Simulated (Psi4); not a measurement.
# CH6AlFSi (SMILES C[SiH2][AlH][F]): PBE/6-311+G(d,p) (density fitting with cc-pvqz-jkfit, sweep point 5)

What is the vertical electron affinity of CH6AlFSi at PBE/6-311+G** (density fitting with cc-pvqz-jkfit, sweep point 5)? 

Program for the calculation: Psi4 1.11.

4 further runs of the same task are left out: 4 that didn't finish. Runs told in other sessions of the task aren't counted.

### 1 Starting point

The species is CH6AlFSi (10 atoms), meant as a singlet with charge 0. SMILES: `C[SiH2][AlH][F]`. Geometry: relaxed at PBE0-D4/def2-TZVP. This is one conformer, not always the lowest.

Bond lengths: C1–Si2 1.882 Å, Si2–Al3 2.453 Å, Al3–F4 1.655 Å, C1–H5 1.092 Å, C1–H6 1.092 Å, C1–H7 1.092 Å, Si2–H8 1.493 Å, Si2–H9 1.493 Å, Al3–H10 1.586 Å. Some angles: C1–Si2–Al3 113.1°, Si2–Al3–F4 117.3°, C1–Si2–H8 109.7°, C1–Si2–H9 109.6°, Al3–Si2–H8 109.0°, Al3–Si2–H9 108.9°, Si2–C1–H5 110.6°, Si2–C1–H6 111.0°, Si2–C1–H7 111.0°, Si2–Al3–H10 127.4°.

### 2 The energy at PBE/6-311+G(d,p) (density fitting with cc-pvqz-jkfit, sweep point 5)

File calc.inp:

```
memory 1600 mb

molecule {
  0 1
  C      0.209300     1.522100    -0.549700
  Si    -0.487300     0.185700     0.578100
  Al     0.320500    -2.061900     0.018500
  F     -0.271300    -3.324400     0.910100
  H     -0.171000     2.504900    -0.262800
  H     -0.069900     1.340800    -1.589900
  H      1.299800     1.551100    -0.495300
  H     -1.978700     0.198000     0.509600
  H     -0.129200     0.490400     1.995500
  H      1.361100    -2.457900    -1.111000
  symmetry c1
}

set basis 6-311+G**
set puream true
set scf_type df
set dft_radial_points 99
set dft_spherical_points 590
set df_basis_scf cc-pvqz-jkfit

e_tot, wfn = energy("pbe", return_wfn=True)
```

Started as:

```sh
$ psi4 calc.inp calc.out -n 1
```

calc.out:

```text
[...]
  Running in c1 symmetry.
[...]
  Nuclear repulsion =  191.941246076337649
[...]
  Multiplicity = 1
[...]
  Nalpha       = 24
  Nbeta        = 24
[...]
    Number of basis functions: 140
[...]
   @DF-RKS iter   1:  -672.63607150975793   -2.76392e-01   7.77885e-03 DIIS/ADIIS
[...]
   @DF-RKS iter   9:  -673.15465445622090   -7.13487e-08   6.09843e-07 DIIS
[...]
    Orbital Energies [Eh]
    ---------------------
    Doubly Occupied:
       1A    -65.382146     2A    -55.383805     3A    -24.213719
       4A     -9.877840     5A     -5.042196     6A     -3.946833
       7A     -3.452257     8A     -3.452160     9A     -3.451795
      10A     -2.554604    11A     -2.548139    12A     -2.544621
      13A     -1.043973    14A     -0.643493    15A     -0.468725
      16A     -0.404480    17A     -0.376120    18A     -0.374150
      19A     -0.350019    20A     -0.349016    21A     -0.318419
      22A     -0.301533    23A     -0.297591    24A     -0.238267
[...]
  @DF-RKS Final Energy:  -673.15465445622090
   => Energetics <=
    Nuclear Repulsion Energy =            191.9412460763376487
    One-Electron Energy =               -1315.4504310847091801
    Two-Electron Energy =                 507.6508090189228710
    DFT Exchange-Correlation Energy =     -57.2962784667722147
    Empirical Dispersion Energy =           0.0000000000000000
    VV10 Nonlocal Energy =                  0.0000000000000000
    Total Energy =                       -673.1546544562208965
[...]
 Multipole Moments:
 ------------------------------------------------------------------------------------
     Multipole            Electronic (a.u.)      Nuclear  (a.u.)        Total (a.u.)
 ------------------------------------------------------------------------------------
 L = 1.  Multiply by 2.5417464519 to convert [e a0] to [Debye]
 Dipole X            :         -0.2903080            0.5408093            0.2505013
 Dipole Y            :        -11.4392082           12.2152278            0.7760196
 Dipole Z            :          2.4049062           -2.8410286           -0.4361224
 Magnitude           :                                                    0.9247486
[...]
```

Wall time 21 s (1 thread of Intel Xeon 6975P-C (Granite Rapids), shared host); peak memory 1.1 GiB.

### 3 The doublet anion at the same level

File calc.in:

```
memory 1600 MB

molecule molecule1 {
  -1 2
  C      0.209300     1.522100    -0.549700
  Si    -0.487300     0.185700     0.578100
  Al     0.320500    -2.061900     0.018500
  F     -0.271300    -3.324400     0.910100
  H     -0.171000     2.504900    -0.262800
  H     -0.069900     1.340800    -1.589900
  H      1.299800     1.551100    -0.495300
  H     -1.978700     0.198000     0.509600
  H     -0.129200     0.490400     1.995500
  H      1.361100    -2.457900    -1.111000
  symmetry c1
}

set basis 6-311+G**
set reference uks
set puream true
set scf_type df
set dft_radial_points 99
set dft_spherical_points 590
set df_basis_scf cc-pvqz-jkfit
set maxiter 100

energy("pbe")
```

Started as:

```sh
$ psi4 -n 1 calc.in calc.out
```

calc.out:

```text
[...]
  Running in c1 symmetry.
[...]
  Nuclear repulsion =  191.941246076337649
[...]
  Multiplicity = 2
[...]
  Nalpha       = 25
  Nbeta        = 24
[...]
    Number of basis functions: 140
[...]
   @DF-UKS iter   1:  -672.55610299788486   -1.96423e-01   8.07966e-03 ADIIS/DIIS
[...]
   @DF-UKS iter  10:  -673.16524847590972   -6.63979e-08   6.92775e-07 DIIS
[...]
   @S^2 Observed:                7.536466043E-01
[...]
    Orbital Energies [Eh]
    ---------------------
    Alpha Occupied:
       1A    -65.218988     2A    -55.169550     3A    -24.027020
       4A     -9.737418     5A     -4.877988     6A     -3.733753
       7A     -3.288417     8A     -3.288322     9A     -3.286960
      10A     -2.338807    11A     -2.336235    12A     -2.333202
      13A     -0.860157    14A     -0.502871    15A     -0.307933
      16A     -0.236772    17A     -0.235818    18A     -0.220820
      19A     -0.168785    20A     -0.168071    21A     -0.148578
      22A     -0.145051    23A     -0.134489    24A     -0.059821
      25A      0.066606
    Alpha Virtual:
[...]
  @DF-UKS Final Energy:  -673.16524847590972
   => Energetics <=
    Nuclear Repulsion Energy =            191.9412460763376487
    One-Electron Energy =               -1323.8311147201306994
    Two-Electron Energy =                 516.1996050956825002
    DFT Exchange-Correlation Energy =     -57.4749849277991629
    Empirical Dispersion Energy =           0.0000000000000000
    VV10 Nonlocal Energy =                  0.0000000000000000
    Total Energy =                       -673.1652484759097206
  UHF NO Occupations:
  HONO-2 :   23  A 1.9998544
  HONO-1 :   24  A 1.9984148
[...]
 Multipole Moments:
 ------------------------------------------------------------------------------------
     Multipole            Electronic (a.u.)      Nuclear  (a.u.)        Total (a.u.)
 ------------------------------------------------------------------------------------
 L = 1.  Multiply by 2.5417464519 to convert [e a0] to [Debye]
 Dipole X            :         -0.9232507            0.5408093           -0.3824414
 Dipole Y            :        -10.4638359           12.2152278            1.7513919
 Dipole Z            :          2.9972258           -2.8410286            0.1561972
 Magnitude           :                                                    1.7994534
[...]
```

Wall time 31 s (1 thread of Intel Xeon 6975P-C (Granite Rapids), shared host); peak memory 1.1 GiB.

### 4 Results

Level: PBE/6-311+G** (density fitting with cc-pvqz-jkfit, sweep point 5).

| quantity | value |
| --- | --- |
| singlet CH6AlFSi: total energy | -673.15465 Eh |
| singlet CH6AlFSi: dipole moment | 2.35 D |
| singlet CH6AlFSi: HOMO energy | -6.48 eV |
| singlet CH6AlFSi: LUMO energy | -2.44 eV |
| singlet CH6AlFSi: HOMO–LUMO gap | 4.04 eV |
| doublet anion: total energy | -673.16525 Eh |
| doublet anion: HOMO energy (highest over α and β) | 1.81 eV |
| doublet anion: LUMO energy (lowest over α and β) | 2.37 eV |
| doublet anion: ⟨S²⟩ | 0.754 |
| vertical electron affinity (to the doublet anion) | 0.288 eV |

What this shows: At fixed nuclei the extra electron is bound by 0.29 eV (27.8 kJ/mol). The HOMO (doublet anion) lies at positive energy, 1.81 eV, from the functional's self-interaction, a short basis or an electron that isn't bound; only total energies against the neutral tell.
